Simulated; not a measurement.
# YbPd2P2: the cost of one run

Program: an electronic-structure code. Level of theory: DFT PBEsol, scalar-relativistic, plane waves, PAW. These are calculated values, not measurements.

### 1 The structure to begin with

It takes space group I4/mmm (No. 139, tetragonal). Conventional cell: a = 4.054 Å, b = 4.054 Å, c = 9.714 Å, α = 90.00°, β = 90.00°, γ = 90.00°. Yb (site symmetry 4/mmm) has 8 P at 3.06 Å and 8 Pd at 3.16 Å as nearest neighbours. P (site symmetry 4mm) is surrounded by 1 P at 2.17 Å and 4 Pd at 2.43 Å and 4 Yb at 3.06 Å. Around Pd (site symmetry -4m2) lie 4 P at 2.43 Å.

Structure file:

```cif
data_structure
_symmetry_space_group_name_H-M 'P 1'
_symmetry_Int_Tables_number 1
_cell_length_a 5.6395
_cell_length_b 5.6395
_cell_length_c 5.6395
_cell_angle_alpha 137.874
_cell_angle_beta 137.874
_cell_angle_gamma 61.096
_cell_volume 79.81
loop_
_atom_site_label
_atom_site_type_symbol
_atom_site_fract_x
_atom_site_fract_y
_atom_site_fract_z
_atom_site_occupancy
Yb1 Yb 0.00000 0.00000 0.00000 1
P1 P 0.38843 0.38843 0.00000 1
P2 P 0.61157 0.61157 0.00000 1
Pd1 Pd 0.75000 0.25000 0.50000 1
Pd2 Pd 0.25000 0.75000 0.50000 1
```

An earlier run at PBEsol left this cell at 15.961 Å³/atom and 0.01 GPa (14×14×14 mesh).

### 2 Field gradients and densities at the nuclei

The input, input.yaml:

```yaml
crystal:
  lattice:
    - [-2.0268295179, 2.0268295179, 4.8567800317]
    - [2.0268295179, -2.0268295179, 4.8567800317]
    - [2.0268295179, 2.0268295179, -4.8567800317]
  atoms:
    - { symbol: Yb, position: [0.0, 0.0, 0.0] }
    - { symbol: P, position: [0.3884330306, 0.3884330306, 0.0] }
    - { symbol: P, position: [0.6115669694, 0.6115669694, 0.0] }
    - { symbol: Pd, position: [0.75, 0.25, 0.5] }
    - { symbol: Pd, position: [0.25, 0.75, 0.5] }
basis:
  ecutwfc: 420
  ecutrho_ratio: 4
kpoints:
  mp_grid: { grid: [14, 14, 14] }
hamiltonian:
  xc: pbesol
scf:
  occupations: { method: gaussian, width: 0.05 }
output:
  forces: true
  stress: true
  eigenvalues: true
  efg:
    contact_densities: true
    quadrupole_moments_barn: { Yb: 2.8, Pd: 0.66 }
```

Launch:

```
$ dft run input.yaml --threads 2 --pin off --max-ram 5120MiB --backend cpu --events-out ev --progress --plain --runs-dir out
```

Q: Estimate wall time and peak memory on 2 threads of Intel Xeon at 2.50GHz (Skylake/Cascade Lake), shared host.

About 55 s, with a peak of 0.9 GiB.
